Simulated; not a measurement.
# Fe3S: a trial structure relaxed, part 3 of 3

Where does Fe3S go from the start given, Cu3Au (L1_2) type (Pm-3m, No. 221)?

DFT PBE, scalar-relativistic, plane waves, PAW. The steps go on from the part before.

**5. Changed: mp_grid.grid [18, 18, 18], hubbard.sites [{species: Fe, l: d, u_eff: 1.0}], hubbard.double_counting fll**

Contents of input.yaml:

```yaml
crystal:
  lattice:
    - [3.668096166, 0.0, 0.0]
    - [0.0, 3.668096166, 0.0]
    - [0.0, 0.0, 3.668096166]
  atoms:
    - { symbol: Fe, position: [0.0, 0.5, 0.5], spin: 3.07 }
    - { symbol: Fe, position: [0.5, 0.0, 0.5], spin: 3.07 }
    - { symbol: Fe, position: [0.5, 0.5, 0.0], spin: 3.07 }
    - { symbol: S, position: [0.0, 0.0, 0.0], spin: 0.19 }
basis:
  ecutwfc: 420
kpoints:
  mp_grid: { grid: [18, 18, 18] }
hamiltonian:
  xc: pbe
  hubbard: { sites: [{ species: Fe, l: d, u_eff: 1.0 }], double_counting: fll }
scf:
  occupations: { method: gaussian, width: 0.1 }
output:
  forces: true
  eigenvalues: true
  stress: true
magnetization:
  spin_polarized: true
```

Launch:

```console
> dft run input.yaml --threads 1 --pin off --max-ram 2560MiB --backend cpu --events-out ev --progress --plain --runs-dir out
```

Standard output:

```text
Warning: RAYON_NUM_THREADS=1 ignored (pool sized by the plan → 1); use --threads N
Fe: projections on atomic orbitals take those of the free atom [Ne] 3s2 3p6 3d6 4s2, of charge +0.00 (hamiltonian.pseudopotentials.projection_atoms); the dataset's partial waves leave at most 1.1e-6 of an orbital's norm unspanned inside its sphere
S: projections on atomic orbitals take those of the free atom [Ne] 3s2 3p4, of charge +0.00 (hamiltonian.pseudopotentials.projection_atoms); the dataset's partial waves leave at most 1.6e-7 of an orbital's norm unspanned inside its sphere
Engine: dft, aarch64-unknown-linux-gnu
Pseudopotentials: kind: paw
Pseudopotential: Fe, paw, valence charge 16, recommended cutoff 420 eV (normal), Fe.paw
Pseudopotential: S, paw, valence charge 6, recommended cutoff 420 eV (normal), S.paw
Functional definition: PBE
  parameter kappa = 0.804
  parameter beta = 0.06672455060314922
  exchange = pbe_x(kappa = kappa, mu = beta*pi^2/3)
  correlation = pbe_c(beta = beta)
Crystal: 4 atoms, lattice volume = 49.354 Å³
Basis set: ecut = 420 eV, 949 PW (Γ), exchange–correlation on 50×50×50 points (8 copies of the dense FFT grid, shifted against one another)
Bands: 39, of which v1, the nominal top of the filled ones, is band 27 counted from 1 (26 counted from 0)
Symmetry: 48 space group operations
Space group: Pm-3m (ITA 221), of the structure as read, at distance tolerance 3.7e-5 Å
Magnetic group: BNS 221.92 (UNI 1594), of the structure as read, at distance tolerance 3.7e-5 Å
k-points: 220 of 5832
Non-local potential: Fe, projectors of the file, l = 0: 3, l = 1: 2, l = 2: 3, l = 3: 1
Non-local potential: S, projectors of the file, l = 0: 2, l = 1: 2, l = 2: 2
PAW form: soft (Blöchl's): semilocal exchange-correlation on the pseudo side does not see the compensation charge
PAW one-centre angular grid: Fe, 590 points (default); XC on 64 Gauss nodes
PAW one-centre angular grid: S, 110 points (default); XC on 64 Gauss nodes
Initial density: superposition of atomic densities (chi_scale 0.1, normalization cell, long waves kept (reshape's long-wave potential 0.00 eV rms))
Starting moments: Σ|m| = 9.4 μB on 4 of 4 sites
Initial wavefunctions: pseudopotential atomic-orbital guess
Functional: x = pbe(κ = 0.804, μ = 0.2195149727645171), c = pbe(β = 0.06672455060314922)
SCF iter   1: F=—  HF=-14342.573208 eV  |F-HF|=—  |Δ(HF+E_count)|=         —  Δρ=8.91e-2 (↑5.78e-2 ↓8.91e-2)  dr2=1.34e1  dr2_m=3.46e-1  M=7.864 μB ∫|m|=7.897 μB  β_m=0.30  ethr=3.10e-3  ⟨swp⟩=5.6  Hψ=61358  notcnv=0  defer=1
preconditioner: auto → Kerker (q_TF=auto, 2.770 Å⁻¹)  [metal: Δε(μ)=0.001 eV  Ē_g=9.056 eV  σ=0.100 eV  W_gap=0.01  n_scr=18 (ndim 8)  ℏωp=29.0 eV  f_vac=0.000  D(μ)=5.39/eV (n_scr^D=80)]
spin=Collinear: Kerker preconditioning applied to the charge; magnetization (m = ρ↑ − ρ↓) channel mixes plain (no charge-response kernel on spin).
SCF iter   2: F=—  HF=-14341.095843 eV  |F-HF|=—  |Δ(HF+E_count)|=    1.48e0  Δρ=3.42e-2 (↑2.42e-2 ↓3.42e-2)  dr2=2.40e0  dr2_m=1.28e-1  M=8.492 μB ∫|m|=8.533 μB  β_m=0.30  ethr=3.10e-3  ⟨swp⟩=3.6  Hψ=35633  notcnv=0  defer=1559
SCF iter   3: F=—  HF=-14340.981984 eV  |F-HF|=—  |Δ(HF+E_count)|=   1.14e-1  Δρ=2.70e-2 (↑1.55e-2 ↓2.70e-2)  dr2=7.91e-1  dr2_m=1.06e-1  M=8.675 μB ∫|m|=8.731 μB  β_m=0.30  ethr=3.10e-3  ⟨swp⟩=2.0  Hψ=23798  notcnv=0  defer=1534
SCF iter   4: F=—  HF=-14340.958345 eV  |F-HF|=—  |Δ(HF+E_count)|=   2.36e-2  Δρ=2.00e-2 (↑1.54e-2 ↓2.00e-2)  dr2=7.76e-2  dr2_m=1.27e-1  M=8.867 μB ∫|m|=8.933 μB  β_m=1.00  ethr=1.47e-3  ⟨swp⟩=3.0  Hψ=28015  notcnv=0  defer=1535
SCF iter   5: F=—  HF=-14341.031530 eV  |F-HF|=—  |Δ(HF+E_count)|=   7.32e-2  Δρ=4.23e-3 (↑3.82e-3 ↓4.23e-3)  dr2=2.13e-2  dr2_m=2.87e-3  M=8.857 μB ∫|m|=8.977 μB  β_m=1.00  ethr=1.44e-4  ⟨swp⟩=2.5  Hψ=33075  notcnv=0  defer=1531
SCF iter   6: F=—  HF=-14341.080565 eV  |F-HF|=—  |Δ(HF+E_count)|=   4.90e-2  Δρ=2.02e-3 (↑2.02e-3 ↓1.98e-3)  dr2=3.51e-3  dr2_m=3.03e-4  M=8.838 μB ∫|m|=8.975 μB  β_m=0.30  ethr=3.94e-5  ⟨swp⟩=2.0  Hψ=24934  notcnv=0  defer=1531
Mixer restart at iter 6: flushing history
spin-set hold released at iteration 6 (site moments contracting): the magnetisation degrees of freedom join the quasi-Newton model from the next iteration; the mixer history was flushed
SCF iter   7: F=—  HF=-14341.116777 eV  |F-HF|=—  |Δ(HF+E_count)|=   3.62e-2  Δρ=1.63e-3 (↑1.59e-3 ↓1.63e-3)  dr2=1.83e-3  dr2_m=3.21e-4  M=8.842 μB ∫|m|=8.980 μB  β_m=0.65  ethr=6.50e-6  ⟨swp⟩=2.2  Hψ=26131  notcnv=0  defer=1531
SCF iter   8: F=—  HF=-14341.156878 eV  |F-HF|=—  |Δ(HF+E_count)|=   4.01e-2  Δρ=8.85e-4 (↑4.73e-4 ↓8.85e-4)  dr2=2.51e-4  dr2_m=9.15e-5  M=8.847 μB ∫|m|=8.990 μB  β_m=0.82  ethr=3.38e-6  ⟨swp⟩=2.0  Hψ=29749  notcnv=0  defer=1531
SCF iter   9: F=—  HF=-14341.157123 eV  |F-HF|=—  |Δ(HF+E_count)|=   2.45e-4  Δρ=5.66e-4 (↑5.40e-4 ↓5.66e-4)  dr2=3.48e-4  dr2_m=8.06e-6  M=8.849 μB ∫|m|=8.992 μB  β_m=0.69  ethr=4.65e-7  ⟨swp⟩=2.0  Hψ=27866  notcnv=0  defer=1531
SCF iter  10: F=—  HF=-14341.157059 eV  |F-HF|=—  |Δ(HF+E_count)|=   6.36e-5  Δρ=2.17e-4 (↑4.05e-5 ↓2.17e-4)  dr2=8.07e-6  dr2_m=5.07e-6  M=8.847 μB ∫|m|=8.989 μB  β_m=0.85  ethr=4.65e-7  ⟨swp⟩=2.8  Hψ=26953  notcnv=0  defer=1531
SCF iter  11: F=—  HF=-14341.157071 eV  |F-HF|=—  |Δ(HF+E_count)|=   1.18e-5  Δρ=6.02e-5 (↑6.02e-5 ↓5.78e-5)  dr2=3.07e-6  dr2_m=4.71e-7  M=8.847 μB ∫|m|=8.989 μB  β_m=0.92  ethr=1.49e-8  ⟨swp⟩=2.0  Hψ=27876  notcnv=0  defer=1531
SCF iter  12: F=—  HF=-14341.157071 eV  |F-HF|=—  |Δ(HF+E_count)|=   2.79e-7  Δρ=2.78e-5 (↑1.40e-5 ↓2.78e-5)  dr2=5.80e-7  dr2_m=3.24e-8  M=8.846 μB ∫|m|=8.989 μB  β_m=0.96  ethr=5.69e-9  ⟨swp⟩=2.5  Hψ=24821  notcnv=0  defer=1531
SCF iter  13: F=-14341.157071 eV  HF=-14341.157071 eV  |F-HF|=1.55e-8  |Δ(HF+E_count)|=   7.46e-8  Δρ=2.83e-6 (↑2.18e-6 ↓2.83e-6)  dr2=1.38e-8  dr2_m=4.27e-10  M=8.846 μB ∫|m|=8.989 μB  ethr=1.85e-10  ⟨swp⟩=8.8  Hψ=78162  notcnv=0
SCF 1 converged in 13 iterations: F = -14341.157071 eV  dr2 = 1.38e-8
SCF converged after 13 iterations
Magnetization: 8.8461 μB (31.4230 up, 22.5770 down)
Absolute magnetization: 8.9886 μB (∫|ρ↑−ρ↓|, with the PAW one-centre terms)
Spin contamination: 0.1241 ħ² per cell (⟨S²⟩ above its minimum at these occupations)
Per-site moments (μB) at R_I (Å): [(2.870938034330686, 1.0699159651219778), (2.8709380343306874, 1.0699159651219778), (2.870938034330688, 1.0699159651219778), (0.17993609663471066, 1.0699159651219778)]
Free energy (F): -14341.157071 eV
Harris-Foulkes:  -14341.157071 eV  (|F-HF|=1.55e-8)
Internal energy: -14341.144829 eV  (E = F + TS)
E sigma→0 (E₀):  -14341.150950 eV
Entropy (-TS):   -0.012242 eV (-3.061 meV/atom)
Fermi energy:    17.022908 eV
--- Per-component energies (eV) ---
  E_band       = -688.766808
  E_kinetic    = 1155.645803
  E_local      = -7218.396169  (includes V_loc(G=0)·N_el)
  E_nonlocal   = 702.609075
  E_hartree    = 3067.944981
  E_xc         = -448.086137
  E_vxc        = -539.392039  (∫ρ·V_xc dr)
  E_hubbard    = 1.701606  (on-site DFT+U / exact-exchange correction)
  E_vhub       = -6.823532  (the Hubbard potential's part of the band-sum identity)
  E_paw        = -4710.167990  (= ΣΔE_a)
  E_vpaw       = -918.301729  (= ΣTr[D̂ρ^β])
  E_aug_tail   = 0.002530  (compensation charges beyond the density's cutoff)
  E_ewald      = -6892.398529
  E_smearing   = -0.012242  (= −TS)
  E_closure    = -0.000000  (closes the sum)
  Σ components = -14341.157071   (vs F -14341.157071, Δ=0.00e0)
--- Forces (eV/Å), atoms counted from 1 ---
  atom   1  Fe     0.00000000    -0.00000000    -0.00000000
  atom   2  Fe     0.00000000    -0.00000000     0.00000000
  atom   3  Fe     0.00000000     0.00000000     0.00000000
  atom   4  S     -0.00000000    -0.00000000     0.00000000
  max |Σ_I F_I| component: 1.36e-28 eV/Å
--- Stress (GPa, compression-positive) ---
        2.459776       0.000000       0.000000
        0.000000       2.459776       0.000000
        0.000000       0.000000       2.459776
  P = ⅓ Tr σ = 2.4598 GPa (24.598 kbar)
--- Band table (eV; the first three rows and the last of 440) ---
  k-point 0 ↑: bands = ["-71.7515", "-71.7002", "-71.7002", "-37.8997", "-37.8997", "-37.8997", "-37.8047", "-37.8047", "-37.8047", "-37.6651", "-37.6651", "-37.6651", "1.0230", "10.4320", "11.8146", "11.8146", "12.0782", "12.0782", "12.0782", "12.2503", "12.2503", "12.2503", "13.8898", "13.8898", "13.8898", "14.7269", "14.7269", "15.3533", "15.4788", "15.8023", "15.8023", "15.8023", "22.2668", "22.2668", "23.4709", "23.4709", "23.4709", "28.3687", "28.3687"]
  k-point 1 ↑: bands = ["-71.7511", "-71.7006", "-71.7002", "-37.8989", "-37.8989", "-37.8984", "-37.8050", "-37.8050", "-37.8048", "-37.6666", "-37.6657", "-37.6657", "1.0421", "10.4334", "11.5447", "11.8392", "11.9058", "11.9058", "12.0890", "12.4098", "12.4098", "12.4212", "13.8775", "13.9372", "13.9372", "14.7145", "14.7271", "15.4632", "15.4802", "15.7783", "15.7783", "15.8024", "22.1136", "22.2583", "23.4392", "23.4392", "23.5861", "28.0599", "28.0599"]
  k-point 2 ↑: bands = ["-71.7501", "-71.7015", "-71.7002", "-37.8963", "-37.8963", "-37.8947", "-37.8058", "-37.8058", "-37.8051", "-37.6710", "-37.6675", "-37.6675", "1.0982", "10.3896", "11.1335", "11.6715", "11.6715", "11.9118", "12.1212", "12.6085", "12.6085", "12.6335", "13.8414", "14.0719", "14.0719", "14.6712", "14.7275", "15.4168", "15.7125", "15.7125", "15.8025", "15.8087", "21.7551", "22.2329", "23.3277", "23.3277", "23.8606", "27.6465", "27.6465"]
  k-point 219 ↓: bands = ["-68.4035", "-68.4035", "-68.4035", "-34.7453", "-34.6690", "-34.6690", "-34.6690", "-34.4613", "-34.4613", "-34.4613", "-34.4381", "-34.4381", "2.7342", "10.7635", "10.7635", "10.7635", "13.4125", "13.4125", "13.4125", "16.1708", "16.2402", "16.2402", "16.2402", "17.8373", "17.8373", "17.8373", "17.9258", "18.4708", "18.4708", "18.6799", "18.6799", "18.6799", "22.0736", "22.0736", "22.0736", "26.6972", "26.6972", "26.6972", "30.3360"]
Occupation matrices written to <dir>
```

It took 68 s on 1 thread of Arm Neoverse V2, shared host; peak memory 1 GiB.

| run | ending | energy change | pressure (GPa) | gap (eV) | abs. moment (μB) | force (eV/Å) | cycles | time |
| --- | --- | --- | --- | --- | --- | --- | --- | --- |
| step 4 | converged | 0 | 0.0 | 0.00 | 8.83 | 0.00 | - | 75 s |
| variant | converged | +437.5 meV/atom (U changed: no physical gain or loss) | 2.5 | 0.00 | 8.99 | 0.00 | 13 | 68 s |

Changing the k-point mesh and Hubbard U moves the energy by +437.5 meV/atom, and the pressure goes from 0.0 to 2.5 GPa and the absolute moment goes from 8.83 to 8.99 μB. The U term adds an energy of its own, so the shift says nothing about which run is better.

**6. Results**

What follows sums up all 3 parts. Changes of volume or cell count from the first structure of part 1.

Formation energies count from the elements, computed with the same settings in runs not shown here.

```
                          quantity                                                                      value
                              cell  a = 3.668 Å, b = 3.668 Å, c = 3.668 Å, α = 90.00°, β = 90.00°, γ = 90.00°
                       space group                                                            Pm-3m (No. 221)
                            volume                                                              12.34 Å³/atom
                   gap on the mesh                                                               none (metal)
formation energy from the elements                                                             +0.154 eV/atom
                    largest moment                                                                    2.82 μB
```

The space group stayed Pm-3m, and from the first guess the volume went from 11.50 to 12.34 Å³/atom. The formation energy of +0.15 eV/atom is positive, so the elements lie lower than this structure; another structure of the compound can lie lower.
